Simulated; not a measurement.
**GaH3+ (doublet): trial inputs and their diagnosis at angle H3–Ga1–H4 = 143.7°**

2 inputs are run for GaH3+ (doublet) as typed; the log has to tell whether the result can be used and what must change.

Method: the settings change from run to run; program: unnamed code, Gaussian basis.

21 further runs of the same task are left out: 7 for a known fault of the program, 10 that didn't finish, 4 set aside as unsound or not needed.

## Step 1: What is computed

The geometry derives from a PBE0/def2-TZVP stationary point (not a proven minimum). One angle is set to the value named; bond lengths are kept. No spin-orbit coupling is included. 

4 atoms, charge 1, spin multiplicity 2.

Atoms are counted from 1 here; the program's logs count them from 0.

Bond lengths: Ga1–H3 1.532 Å, Ga1–H4 1.532 Å. Angles: H3–Ga1–H4 143.7°.

## Step 2: Try 1

Contents of in.yaml:

```yaml
crystal:
  periodic: [false, false, false]
  atoms:
    - {symbol: Ga, position_ang: [0.000000, 0.015492, 0.000000]}
    - {symbol: H, position_ang: [0.000000, -2.057099, 0.000000]}
    - {symbol: H, position_ang: [0.000000, 0.492732, -1.455816]}
    - {symbol: H, position_ang: [0.000000, 0.492732, 1.455816]}
basis:
  gaussian: {orbitals: STO-3G}
total_charge: 1
magnetization: {spin_polarized: false, initial_magnetization: 1}
correlation: {active_space: {window: {electrons: 3, orbitals: 3}, states: [{multiplicity: 2, weights: [1, 1]}], root: 5}}
accuracy: high
scf: {lower_state_search: off}
```

Started as:

```bash
$ dft run in.yaml --threads 1 --pin off --events-out ev --progress --plain --max-ram 2393MiB
```

Standard output:

```text
Error: the active space averages no state 5, counted from zero
```

Run time: 0.15 s. Hardware: 1 thread of Intel Xeon at 2.50GHz, shared host.

What is wrong: The run was refused. The root asked for lies beyond the states averaged. Fix: average more states or name a lower root.

## Step 3: Try 2

Contents of in.yaml:

```yaml
crystal:
  periodic: [false, false, false]
  atoms:
    - {symbol: Ga, position_ang: [0.000000, 0.015492, 0.000000]}
    - {symbol: H, position_ang: [0.000000, -2.057099, 0.000000]}
    - {symbol: H, position_ang: [0.000000, 0.492732, -1.455816]}
    - {symbol: H, position_ang: [0.000000, 0.492732, 1.455816]}
basis:
  gaussian: {orbitals: aug-cc-pVDZ}
total_charge: 1
correlation: {active_space: {window: {electrons: 3, orbitals: 3}}}
magnetization: {spin_polarized: true, initial_magnetization: 1}
```

The command is unchanged.

Standard output:

```text
Error: invalid value for `correlation.active_space`: it starts from restricted Hartree–Fock orbitals; set hamiltonian.xc: hf without magnetization.spin_polarized
```

Run time: 0.08 s. Hardware: 1 thread of Intel Xeon at 2.50GHz, shared host.

What is wrong: The run was refused. An active space is asked on unrestricted orbitals. Fix: drop spin_polarized: true.

## Step 4: How the runs ended

```
try                    level    ended                                               cause    time
  1       CASSCF(3,3)/STO-3G  refused  the root asked for lies beyond the states averaged  0.15 s
  2  CASSCF(3,3)/aug-cc-pVDZ  refused   an active space is asked on unrestricted orbitals  0.08 s
```

2 refused.
